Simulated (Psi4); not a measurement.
# C2H6Cd (dimethylcadmium): a chain of runs, part 2 of 3

Psi4 1.11. The steps go on from the part before.

### 4 The doublet cation: a structure relaxation at UPBE0/def2-SVPD (density fitting, core potential) (run 3)

The input, calc.dat:

```
memory 1600 mb

molecule {
  1 2
  C     -1.073880     1.399419    -1.166249
  Cd    -0.000024     0.000024    -0.000028
  C      1.074059    -1.399592     1.166451
  H     -1.970910     0.941422    -1.609697
  H     -0.454887     1.789109    -1.988477
  H     -1.400675     2.255916    -0.557408
  H      0.603269    -2.393523     1.127322
  H      2.109093    -1.504416     0.807577
  H      1.114742    -1.089089     2.221443
  units angstrom
  symmetry c1
}

set basis def2-SVPD
set reference uks
set geom_maxiter 50

optimize("pbe0")
print_variables()
```

Started as:

```console
$ psi4 -i calc.dat -o calc.out -n 1
```

calc.out:

```text
Psi4 1.11 release

gradient() will perform analytic gradient computation.

   => Loading Basis Set <=

    Name: DEF2-SVPD
    Role: ORBITAL
    Keyword: BASIS

    !!!  WARNING: ECP capability is in beta. Please check occupations closely.  !!!

         ---------------------------------------------------------
                                   SCF
                              UKS Reference
                        1 Threads,   1525 MiB Core
         ---------------------------------------------------------

  ==> Geometry <==

    Molecular point group: c1
    Full point group: C1

    Geometry (in Angstrom), charge = 1, multiplicity = 2:

       Center              X                  Y                   Z               Mass
    ------------   -----------------  -----------------  -----------------  -----------------
         C           -1.073880356127     1.399418498894    -1.166249004535    12.000000000000
         CD          -0.000024356127     0.000023498894    -0.000028004535   113.903365090000
         C            1.074058643873    -1.399592501106     1.166450995465    12.000000000000
[... 5 lines of this table left out ...]
         H            1.114741643873    -1.089089501106     2.221442995465     1.007825032230

  Running in c1 symmetry.

  Rotational constants: A =      2.64637  B =      0.11339  C =      0.11339 [cm^-1]
  Rotational constants: A =  79336.27438  B =   3399.22557  C =   3399.22554 [MHz]
  Nuclear repulsion =  111.989097027829288

  Charge       = 1
  Multiplicity = 2
  Electrons    = 37
  Nalpha       = 19
  Nbeta        = 18

  ==> Algorithm <==

  SCF Algorithm Type is DF.
  DIIS enabled.
  MOM disabled.
  Fractional occupation disabled.
  Guess Type is SAD.
  Energy threshold   = 1.00e-08
  Density threshold  = 1.00e-08
  Integral threshold = 1.00e-12

  ==> Primary Basis <==

  Basis Set: DEF2-SVPD
    Blend: DEF2-SVPD
    Number of shells: 52
    Number of basis functions: 122
    Number of Cartesian functions: 131
    Spherical Harmonics?: true
    Max angular momentum: 3

  Core potential: DEF2-SVPD
    Number of shells: 4
    Number of ECP primitives: 14
    Number of ECP core electrons: 28
    Max angular momentum: 3

  ==> DFT Potential <==

   => LibXC <=

    Version 7.1.2

   => Composite Functional: PBE0 <=

    PBE0 Hyb-GGA Exchange-Correlation Functional

    Deriv               =              1
    GGA                 =           TRUE
    Meta                =          FALSE

    Exchange Hybrid     =           TRUE
    MP2 Hybrid          =          FALSE

   => Exchange Functionals <=

    0.7500   Perdew, Burke & Ernzerhof

   => Exact (HF) Exchange <=

    0.2500               HF

   => Correlation Functionals <=

    1.0000   Perdew, Burke & Ernzerhof

   => LibXC Density Thresholds  <==

    XC_HYB_GGA_XC_PBEH:  1.00E-15

   => Molecular Quadrature <=

    Radial Scheme          =       TREUTLER
    Pruning Scheme         =           NONE
    Nuclear Scheme         =       TREUTLER

    Blocking Scheme        =         OCTREE
    BS radius alpha        =              1
    Pruning alpha          =              1
    Radial Points          =             75
    Spherical Points       =            302
    Total Points           =         195326
    Total Blocks           =           1502
    Max Points             =            256
    Max Functions          =            121
    Weights Tolerance      =       1.00E-15

   => Loading Basis Set <=

    Name: (DEF2-SVPD AUX)
    Role: JKFIT
    Keyword: DF_BASIS_SCF

  ==> Integral Setup <==

  DFHelper Memory: AOs need 0.062 GiB; user supplied 0.569 GiB.
  SCF_SUBTYPE=INCORE selected. In-core MEM_DF algorithm will be used.
  Using in-core AOs.

  ==> MemDFJK: Density-Fitted J/K Matrices <==

    J tasked:                   Yes
    K tasked:                   Yes
    wK tasked:                   No
    Memory [MiB]:               582
    Algorithm:                 Core
    Schwarz Cutoff:           1E-12
    Mask sparsity (%):       2.2709
    Fitting Condition:        1E-10

   => Auxiliary Basis Set <=

  Basis Set: (DEF2-SVPD AUX)
    Blend: DEF2-UNIVERSAL-JKFIT
    Number of shells: 135
    Number of basis functions: 513
    Number of Cartesian functions: 682
    Spherical Harmonics?: true
    Max angular momentum: 6

  Cached 100.0% of DFT collocation blocks in 0.549 [GiB].

  Minimum eigenvalue in the overlap matrix is 5.3019203162E-04.
  Reciprocal condition number of the overlap matrix is 6.9377835095E-05.
    Using symmetric orthogonalization.

  ==> Pre-Iterations <==

  SCF Guess: Superposition of Atomic Densities via on-the-fly atomic UHF (no occupation information).

   -------------------------
    Irrep   Nso     Nmo
   -------------------------
     A        122     122
   -------------------------
    Total     122     122
   -------------------------

  ==> Iterations <==

                           Total Energy        Delta E     RMS |[F,P]|

[... 3 lines left out ...]
   @DF-UKS iter   3:  -247.03397933736096   -5.60019e-01   5.51246e-04 DIIS/ADIIS
[... 3 lines left out ...]
   @DF-UKS iter   7:  -247.03688503461723   -2.57077e-06   2.46607e-05 DIIS
[... 3 lines left out ...]
   @DF-UKS iter  11:  -247.03689058142754   -6.15728e-10   3.03856e-08 DIIS
[... 11 lines left out ...]
   @S^2 Expected:                7.500000000E-01
[... 43 lines left out ...]
    Final Occupation by Irrep:
[... 12 lines left out ...]
    Two-Electron Energy =                 279.1688548567008752
[... 3 lines left out ...]
    Total Energy =                       -247.0368905814435720
[... 105 lines left out ...]
    Weights Tolerance      =       1.00E-15
[... 56 lines left out ...]
	  Convergence Criteria     1.00e-06 *    3.00e-04 *             o    1.20e-03 *             o~
[... 141 lines left out ...]
   @DF-UKS iter   0:  -247.03953569881475   -2.47040e+02   9.52591e-04
[... 3 lines left out ...]
   @DF-UKS iter   4:  -247.04814380297606   -1.22665e-06   4.48606e-06 DIIS
[... 3 lines left out ...]
   @DF-UKS iter   8:  -247.04814403191838   -1.47310e-09   7.88314e-08 DIIS
[... 11 lines left out ...]
   @Spin Contamination Metric:   2.731626983E-02
[... 3 lines left out ...]
   @S   Observed:                5.000000000E-01
[... 13 lines left out ...]
    One-Electron Energy =                -613.5004149764442900
[... 3 lines left out ...]
    VV10 Nonlocal Energy =                  0.0000000000000000
[... 26 lines left out ...]
 Dipole Z            :         -0.0009098            0.0011165            0.0002067
[... 97 lines left out ...]
	   Step    Total Energy     Delta E     Max Force     RMS Force      Max Disp      RMS Disp
[... 104 lines left out ...]
   @DF-UKS iter   0:  -247.07599985952157   -2.47076e+02   9.92678e-04
[... 3 lines left out ...]
   @DF-UKS iter   4:  -247.05183304594271   -2.57019e-06   9.10356e-06 DIIS
[... 3 lines left out ...]
   @DF-UKS iter   8:  -247.05183386660852   -7.81455e-10   1.85002e-07 DIIS
[... 11 lines left out ...]
   @Spin Contamination Metric:   3.261439249E-02
[... 3 lines left out ...]
   @S   Observed:                5.000000000E-01
[... 13 lines left out ...]
    One-Electron Energy =                -611.8338260667700297
[... 3 lines left out ...]
    VV10 Nonlocal Energy =                  0.0000000000000000
[... 26 lines left out ...]
 Dipole Z            :         -0.0006357            0.0007744            0.0001388
[... 97 lines left out ...]
	   Step    Total Energy     Delta E     Max Force     RMS Force      Max Disp      RMS Disp
[... 104 lines left out ...]
   @DF-UKS iter   0:  -247.04878730487457   -2.47049e+02   1.32771e-04
[... 3 lines left out ...]
   @DF-UKS iter   4:  -247.05190559976197   -1.98723e-08   3.15658e-07 DIIS
[... 3 lines left out ...]
   @DF-UKS iter   8:  -247.05190560241607   -1.95541e-11   8.22360e-09 DIIS
[... 11 lines left out ...]
   @S^2 Observed:                7.837763357E-01
[... 10 lines left out ...]
  @DF-UKS Final Energy:  -247.05190560241607
[... 6 lines left out ...]
    DFT Exchange-Correlation Energy =     -21.3897594563312303
[... 26 lines left out ...]
 Dipole X            :         -0.0004684            0.0005657            0.0000973
[... 92 lines left out ...]
	                                 ==> Convergence Check <==
[... 78 lines left out ...]
    Weights Tolerance      =       1.00E-15
[... 34 lines left out ...]
   @DF-UKS iter   2:  -247.05191336291750   -1.38386e-07   4.53012e-06 DIIS
[... 3 lines left out ...]
   @DF-UKS iter   6:  -247.05191352266317   -1.24032e-10   5.63084e-08 DIIS
[... 11 lines left out ...]
   @Spin Contamination Metric:   3.421391851E-02
[... 3 lines left out ...]
   @S   Observed:                5.000000000E-01
[... 52 lines left out ...]
    One-Electron Energy =                -610.5839945355753571
[... 3 lines left out ...]
    VV10 Nonlocal Energy =                  0.0000000000000000
[... 26 lines left out ...]
 Dipole Z            :         -0.0002727            0.0003462            0.0000735
[... 4 lines left out ...]
	total time  =         10 seconds =       0.17 minutes

         ------------------------------------------------------------
                                   SCF GRAD
         ------------------------------------------------------------

  ==> Geometry <==

    Molecular point group: c1
    Full point group: C1

    Geometry (in Angstrom), charge = 1, multiplicity = 2:

       Center              X                  Y                   Z               Mass
    ------------   -----------------  -----------------  -----------------  -----------------
         C           -1.133803348052     1.477482299579    -1.231326815940    12.000000000000
         CD          -0.000003099355     0.000001928273    -0.000004336346   113.903365090000
         C            1.133831039155    -1.477500693836     1.231364089218    12.000000000000
[... 5 lines of this table left out ...]
         H            1.081479703208    -1.029993704755     2.230604664075     1.007825032230

  Nuclear repulsion =  108.778689771118607

   => Molecular Quadrature <=

    Radial Scheme          =       TREUTLER
    Pruning Scheme         =           NONE
    Nuclear Scheme         =       TREUTLER

    Blocking Scheme        =         OCTREE
    BS radius alpha        =              1
    Pruning alpha          =              1
    Radial Points          =             75
    Spherical Points       =            302
    Total Points           =         195408
    Total Blocks           =           1509
    Max Points             =            256
    Max Functions          =            121
    Weights Tolerance      =       1.00E-15

  -Total Gradient:
     Atom            X                  Y                   Z
    ------   -----------------  -----------------  -----------------
       1        0.000086338353    -0.000113131088     0.000094792581
       2       -0.000001739391     0.000001088660    -0.000001822186
       3       -0.000084722365     0.000110198107    -0.000091091156
[... 5 lines of this table left out ...]
       9        0.000017756258    -0.000024521948     0.000010760870

	total time  =          4 seconds =       0.07 minutes

    			-----------------------------------------

    			 OPTKING 3.0: for geometry optimizations

    			        with contributions from

    			-----------------------------------------

	                            ===> Fragment 1 <==

	 Z (Atomic Numbers)          Masses                          Geom
	       6.000000            12.000000         -2.14257781  2.79203690 -2.32687045
	      48.000000            113.903365        -0.00000586  0.00000364 -0.00000819
	       6.000000            12.000000          2.14263014 -2.79207166  2.32694089
[... 5 lines of this table left out ...]
	       1.000000             1.007825          2.04370045 -1.94640601  4.21523191

	 - Coordinate -           - BOHR/RAD -       - ANG/DEG -
	 R(1,2)           =         4.219046           2.232623
	 R(1,4)           =         2.071373           1.096123
	 R(1,5)           =         2.071375           1.096124
[... 27 lines of this table left out ...]
	 D(6,1,3,9)       =         0.041434           2.374011

	        --- Internal Coordinate Step in ANG or DEG, aJ/ANG or AJ/DEG ---
	-------------------------------------------------------------------------------
	           Coordinate      Previous         Force          Change          New
	           ----------      --------        ------          ------        ------
	               R(1,2)       2.23262        0.00063        0.00059       2.23321
	               R(1,4)       1.09612        0.00001       -0.00002       1.09611
	               R(1,5)       1.09612        0.00001       -0.00002       1.09611
[... 27 lines of this table left out ...]
	           D(6,1,3,9)       2.37401        0.00000        0.00907       2.38308
	-------------------------------------------------------------------------------

	                                 ==> Convergence Check <==

	Measures of convergence in internal coordinates in au.

	Criteria marked as inactive (o), active & met (*), and active & unmet ( ).

	----------------------------------------------------------------------------------------------
	   Step    Total Energy     Delta E     Max Force     RMS Force      Max Disp      RMS Disp
	----------------------------------------------------------------------------------------------
	  Convergence Criteria     1.00e-06 *    3.00e-04 *             o    1.20e-03 *             o
	----------------------------------------------------------------------------------------------
	     5    -247.05191352   -7.92e-06      7.63e-05 *    3.08e-05 o    1.11e-03 *    4.18e-04 o  ~
	----------------------------------------------------------------------------------------------

Next Geometry in Ang
	Fragment 1 (Ang)

	    C  -1.1341006699   1.4778699623  -1.2316492335
	   Cd   0.0000013794   0.0000076747   0.0000055723
	    C   1.1341255267  -1.4778852534   1.2316832386
[... 5 lines of this table left out ...]
	    H   1.0813827248  -1.0299645729   2.2307000670

    Final optimized geometry and variables:
    Molecular point group: c1
    Full point group: C1

    Geometry (in Angstrom), charge = 1, multiplicity = 2:

    C           -1.133803348052     1.477482299579    -1.231326815940
    CD          -0.000003099355     0.000001928273    -0.000004336346
    C            1.133831039155    -1.477500693836     1.231364089218
[... 5 lines of this table left out ...]
    H            1.081479703208    -1.029993704755     2.230604664075

  Variable Map:
  ----------------------------------------------------------------------------
  "CURRENT ENERGY"              =>    -247.051913522704
  "CURRENT REFERENCE ENERGY"    =>    -247.051913522704
  "DD SOLVATION ENERGY"         =>       0.000000000000
  "DFT FUNCTIONAL TOTAL ENERGY" =>    -247.051913522704
  "DFT TOTAL ENERGY"            =>    -247.051913522704
  "DFT VV10 ENERGY"             =>       0.000000000000
  "DFT XC ENERGY"               =>     -21.388575345932
  "GRID ELECTRONS ALPHA"        =>      18.999997421722
  "GRID ELECTRONS BETA"         =>      17.999997615090
  "GRID ELECTRONS TOTAL"        =>      36.999995036812
  "NUCLEAR REPULSION ENERGY"    =>     108.778689771119
  "ONE-ELECTRON ENERGY"         =>    -610.583994535575
  "OPTIMIZATION ITERATIONS"     =>       5.000000000000
  "PCM POLARIZATION ENERGY"     =>       0.000000000000
  "PE ENERGY"                   =>       0.000000000000
  "SCF ITERATION ENERGY"        =>    -247.051913522704
  "SCF ITERATIONS"              =>       8.000000000000
  "SCF TOTAL ENERGY"            =>    -247.051913522704
  "TWO-ELECTRON ENERGY"         =>     276.141966587685
  "XC GRID RADIAL POINTS"       =>      75.000000000000
  "XC GRID SPHERICAL POINTS"    =>     302.000000000000
  "XC GRID TOTAL POINTS"        =>  195408.000000000000

  Array Variable Map:
  ----------------------------------------------------------------------------
  "CURRENT DIPOLE"              =>       0.000064236465 ... 0.000073472799 1 by 3
  "CURRENT GRADIENT"            =>       0.000086338353 ... 0.000010760870 9 by 3
  "DFT TOTAL GRADIENT"          =>       0.000086338353 ... 0.000010760870 9 by 3
  "SCF DIPOLE"                  =>       0.000064236465 ... 0.000073472799 1 by 3
  "SCF TOTAL ENERGIES"          =>    -247.049948374322 ... -247.051913522704 1 by 9
  "SCF TOTAL GRADIENT"          =>       0.000086338353 ... 0.000010760870 9 by 3

    Psi4 run time: 0:01:21.76

[set-up sections that repeat, and orbital energies of the middle runs, are left out above]
```

The script printed:

```text
Optimizer: Optimization complete!
```

Run time: 83 s. Hardware: 1 thread of Intel Xeon 6975P-C (Granite Rapids), shared host; peak memory 0.93 GiB.

Step by step:

```tsv
step	energy from the first frame kept (eV)	largest force (eV/Å)
0	0.0000	2.5950
1	-0.3062	1.2907
2	-0.4066	0.1184
3	-0.4086	0.0305
4	-0.4088	0.0088
```

After the run. Bond lengths: C1–Cd2 2.233 Å, Cd2–C3 2.233 Å, C1–H4 1.096 Å, C1–H5 1.096 Å, C1–H6 1.096 Å, C3–H7 1.096 Å, C3–H8 1.096 Å, C3–H9 1.096 Å. Some angles: C1–Cd2–C3 180.0°, Cd2–C1–H4 102.0°, Cd2–C1–H5 102.0°, Cd2–C1–H6 102.0°, Cd2–C3–H7 102.0°, Cd2–C3–H8 102.0°, Cd2–C3–H9 102.0°, H4–C1–H5 115.8°, H4–C1–H6 115.8°, H5–C1–H6 115.8°.

### 5 The doublet anion: a single-point energy at UPBE0/def2-SVPD (density fitting, core potential) (run 4)

The input, job.dat:

```
memory 1.6 GB

molecule molecule1 {
  -1 2
  C     -1.073880     1.399419    -1.166249
  Cd    -0.000024     0.000024    -0.000028
  C      1.074059    -1.399592     1.166451
  H     -1.970910     0.941422    -1.609697
  H     -0.454887     1.789109    -1.988477
  H     -1.400675     2.255916    -0.557408
  H      0.603269    -2.393523     1.127322
  H      2.109093    -1.504416     0.807577
  H      1.114742    -1.089089     2.221443
  symmetry c1
}

set globals {
  basis     def2-SVPD
  reference uks
}

energy_value = energy('pbe0')
```

Started as:

```console
$ psi4 -i job.dat -o job.out -n 1
```

job.out, shortened:

```text
[...]
    !!!  WARNING: ECP capability is in beta. Please check occupations closely.  !!!
[...]
  Running in c1 symmetry.
[...]
  Nuclear repulsion =  111.989097027829288
[...]
  Multiplicity = 2
[...]
  Nalpha       = 20
  Nbeta        = 19
[...]
    Number of basis functions: 122
[...]
   @DF-UKS iter   1:  -246.59871495197615   -4.39306e-01   8.94601e-03 ADIIS/DIIS
[...]
   @DF-UKS iter  11:  -247.31843501626508   -2.92953e-07   9.79493e-07 DIIS
[...]
   @S^2 Observed:                7.530001380E-01
[...]
  @DF-UKS Final Energy:  -247.31843501626508
   => Energetics <=
    Nuclear Repulsion Energy =            111.9890970278292883
    One-Electron Energy =                -632.5037339416680879
    Two-Electron Energy =                 294.9280343879527777
    DFT Exchange-Correlation Energy =     -21.7318324903790483
    Empirical Dispersion Energy =           0.0000000000000000
    VV10 Nonlocal Energy =                  0.0000000000000000
    Total Energy =                       -247.3184350162650560
[...]
```

Wall time 14 s (1 thread of Intel Xeon 6975P-C (Granite Rapids), shared host); peak memory 0.84 GiB.

(Continued in part 3 of 3.)
